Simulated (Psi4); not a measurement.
# C2F4O (trifluoroacetyl fluoride): wB97X/cc-pVDZ

What is the vertical ionisation energy of C2F4O (trifluoroacetyl fluoride) at wB97X/cc-pVDZ? 

Program for the calculation: Psi4 1.11.

## Step 1: The system as given

The species is C2F4O (7 atoms), meant as a singlet with charge 0. SMILES: `O=C(F)C(F)(F)F`. The shape is that of a PBE0-D4/def2-TZVP optimisation.

Bond lengths: O1–C2 1.172 Å, C2–F3 1.326 Å, C2–C4 1.542 Å, C4–F5 1.330 Å, C4–F6 1.330 Å, C4–F7 1.318 Å. Angles: O1–C2–F3 124.0°, O1–C2–C4 126.4°, F3–C2–C4 109.5°, C2–C4–F5 109.8°, C2–C4–F6 109.8°, C2–C4–F7 110.2°, F5–C4–F6 108.7°, F5–C4–F7 109.1°, F6–C4–F7 109.1°.

## Step 2: Energy and forces at wB97X/cc-pVDZ

c2f4o_ase.py

```python
import numpy as np
from ase.calculators.psi4 import Psi4
from ase import Atoms

mol = Atoms(['O', 'C', 'F', 'C', 'F', 'F', 'F'], positions=[
    [1.061180, -1.396170, 0.701140],
    [0.088980, -0.798110, 0.435150],
    [-1.136840, -1.201010, 0.739860],
    [0.018150, 0.551850, -0.306440],
    [-0.697880, 0.418270, -1.418740],
    [-0.564330, 1.461580, 0.468830],
    [1.230750, 0.963590, -0.619810],
])
calc = Psi4(atoms=mol, method='wb97x', basis='cc-pVDZ', memory='2200MB', num_threads=1, charge=0, multiplicity=1, label='psi4-calc')
calc.psi4.set_options({'puream': True, 'e_convergence': 1e-09, 'd_convergence': 1e-08, 'scf_type': 'pk', 'dft_radial_points': 99, 'dft_spherical_points': 590})
mol.calc = calc

forces = mol.get_forces()
print(f'energy: {mol.get_potential_energy():.6f} eV')
print('forces / eV A^-1')
print(np.round(forces, 5))
```

Run with:

```
python c2f4o_ase.py
```

psi4-calc.dat:

```text
[...]
  Running in c1 symmetry.
[...]
  Nuclear repulsion =  336.982269552340540
[...]
  Multiplicity = 1
[...]
  Nalpha       = 28
  Nbeta        = 28
[...]
    Number of basis functions: 98
[...]
   @RKS iter   1:  -550.52752078193271   -3.28231e-01   7.41031e-03 DIIS/ADIIS
[...]
   @RKS iter  13:  -550.71499636483315   -3.06954e-12   4.17888e-09 DIIS
[...]
    Orbital Energies [Eh]
    ---------------------
    Doubly Occupied:
       1A    -24.823881     2A    -24.822641     3A    -24.822011
       4A    -24.821995     5A    -19.272083     6A    -10.554525
       7A    -10.477117     8A     -1.485439     9A     -1.420774
      10A     -1.389786    11A     -1.388095    12A     -1.249290
      13A     -0.908735    14A     -0.801056    15A     -0.749739
      16A     -0.744402    17A     -0.734441    18A     -0.653777
      19A     -0.639349    20A     -0.611160    21A     -0.606165
      22A     -0.604483    23A     -0.571673    24A     -0.568190
      25A     -0.546076    26A     -0.528611    27A     -0.521665
      28A     -0.449282
[...]
  @RKS Final Energy:  -550.71499636483315
   => Energetics <=
    Nuclear Repulsion Energy =            336.9822695523405400
    One-Electron Energy =               -1432.0458694995393216
    Two-Electron Energy =                 588.6958541263245479
    DFT Exchange-Correlation Energy =     -44.3472505439589710
    Empirical Dispersion Energy =           0.0000000000000000
    VV10 Nonlocal Energy =                  0.0000000000000000
    Total Energy =                       -550.7149963648331550
[...]
 Multipole Moments:
 ------------------------------------------------------------------------------------
     Multipole            Electronic (a.u.)      Nuclear  (a.u.)        Total (a.u.)
 ------------------------------------------------------------------------------------
 L = 1.  Multiply by 2.5417464519 to convert [e a0] to [Debye]
 Dipole X            :         -1.1831129            0.9793085           -0.2038044
 Dipole Y            :          1.5216680           -1.3638575            0.1578106
 Dipole Z            :         -0.7626867            0.6885256           -0.0741611
 Magnitude           :                                                    0.2682168
[...]
  -Total Gradient:
     Atom            X                  Y                   Z
    ------   -----------------  -----------------  -----------------
       1       -0.011827888055     0.006886948585    -0.003012129169
       2        0.004702230178    -0.011035207531     0.005789677086
       3        0.007109202313     0.002188726651    -0.001690030787
       4        0.000252831128     0.007890556517    -0.004386517702
       5        0.004064367349     0.000603695845     0.005463086384
       6        0.003404563377    -0.004523719728    -0.003809867966
       7       -0.007708682420    -0.002017444286     0.001651399952
[...]
```

Standard output:

```text
energy: -14985.718355 eV
forces / eV A^-1
[[ 0.60821 -0.35414  0.15489]
 [-0.2418   0.56745 -0.29772]
 [-0.36557 -0.11255  0.0869 ]
 [-0.013   -0.40575  0.22556]
 [-0.209   -0.03104 -0.28092]
 [-0.17507  0.23262  0.19591]
 [ 0.3964   0.10374 -0.08492]]
```

Run time: 34 s. Hardware: 1 thread of Intel Xeon 6975P-C (Granite Rapids), shared host; peak memory 1.4 GiB.

## Step 3: The doublet cation

input.dat

```
memory 2.2 GB

molecule m {
  1 2
  O      1.061180    -1.396170     0.701140
  C      0.088980    -0.798110     0.435150
  F     -1.136840    -1.201010     0.739860
  C      0.018150     0.551850    -0.306440
  F     -0.697880     0.418270    -1.418740
  F     -0.564330     1.461580     0.468830
  F      1.230750     0.963590    -0.619810
  symmetry c1
}

set reference uks
set puream true
set e_convergence 1e-09
set d_convergence 1e-08
set scf_type pk
set dft_radial_points 99
set dft_spherical_points 590
set maxiter 100

e_tot, wfn = gradient('wb97x/cc-pVDZ', return_wfn=True)
oeprop(wfn, 'DIPOLE', 'WIBERG_LOWDIN_INDICES', 'MULLIKEN_CHARGES')
print_variables()
```

Run with:

```
psi4 -n 1 input.dat output.dat
```

output.dat (excerpt; [...] marks lines left out):

```text
[...]
  Running in c1 symmetry.
[...]
  Nuclear repulsion =  336.982269552340540
[...]
  Multiplicity = 2
[...]
  Nalpha       = 28
  Nbeta        = 27
[...]
    Number of basis functions: 98
[...]
   @UKS iter   1:  -550.01708767311584    1.82203e-01   7.52457e-03 ADIIS/DIIS
[...]
   @UKS iter  20:  -550.24840257742164   -2.16005e-12   5.65277e-09 DIIS
[...]
   @S^2 Observed:                7.586351879E-01
[...]
  @UKS Final Energy:  -550.24840257742164
   => Energetics <=
    Nuclear Repulsion Energy =            336.9822695523405400
    One-Electron Energy =               -1416.5116164725020553
    Two-Electron Energy =                 573.3477387089028525
    DFT Exchange-Correlation Energy =     -44.0667943661630517
    Empirical Dispersion Energy =           0.0000000000000000
    VV10 Nonlocal Energy =                  0.0000000000000000
    Total Energy =                       -550.2484025774217571
[...]
  -Total Gradient:
     Atom            X                  Y                   Z
    ------   -----------------  -----------------  -----------------
       1       -0.046353772193     0.021572786739    -0.008837058325
       2        0.103725845110     0.014332270062    -0.014869145180
       3       -0.041277407366    -0.008416863790     0.007409546629
       4       -0.007163300806    -0.086940250576     0.048527163584
       5       -0.007082267235     0.018215328714    -0.021182722001
       6       -0.005815523148     0.028004524484    -0.003454001172
       7        0.003955464095     0.013227320517    -0.007588579536
[...]
 Multipole Moments:
 ------------------------------------------------------------------------------------
     Multipole            Electronic (a.u.)      Nuclear  (a.u.)        Total (a.u.)
 ------------------------------------------------------------------------------------
[...]
  Mulliken Charges: (a.u.)
   Center  Symbol    Alpha    Beta     Spin     Total
       1     O     4.26016  3.48853  0.77163  0.25132
       2     C     2.79563  2.85532 -0.05969  0.34905
       3     F     4.52894  4.44246  0.08647  0.02860
       4     C     2.78480  2.70260  0.08220  0.51260
       5     F     4.54875  4.49389  0.05486 -0.04264
       6     F     4.54878  4.49399  0.05479 -0.04276
       7     F     4.53295  4.52321  0.00974 -0.05616
   Total alpha = 28.00000, Total beta = 27.00000, Total charge =  1.00000
  Wiberg Bond Indices using Orthogonal Lowdin Orbitals:
[...]
```

Wall time 47 s (1 thread of Intel Xeon 6975P-C (Granite Rapids), shared host); peak memory 1.4 GiB.

## Step 4: Summary of results

Level: wB97X/cc-pVDZ.

```
                                          quantity          value
                       singlet C2F4O: total energy  -550.71500 Eh
                      singlet C2F4O: dipole moment         0.68 D
                        singlet C2F4O: HOMO energy      -12.23 eV
                        singlet C2F4O: LUMO energy        1.02 eV
                      singlet C2F4O: HOMO–LUMO gap       13.25 eV
           singlet C2F4O: largest force on an atom     0.721 eV/Å
                      doublet cation: total energy  -550.24840 Eh
doublet cation: HOMO energy (highest over α and β)      -20.98 eV
 doublet cation: LUMO energy (lowest over α and β)      -13.10 eV
                              doublet cation: ⟨S²⟩          0.759
          doublet cation: largest force on an atom     5.438 eV/Å
vertical ionisation energy (to the doublet cation)      12.697 eV
```

The vertical ionisation energy comes to 12.70 eV (293 kcal/mol). The largest force (singlet C2F4O) is 0.72 eV/Å: the shape isn't a stationary point for this species at this level. The negative HOMO energy of the first species, 12.23 eV, lies 0.47 eV below that difference.
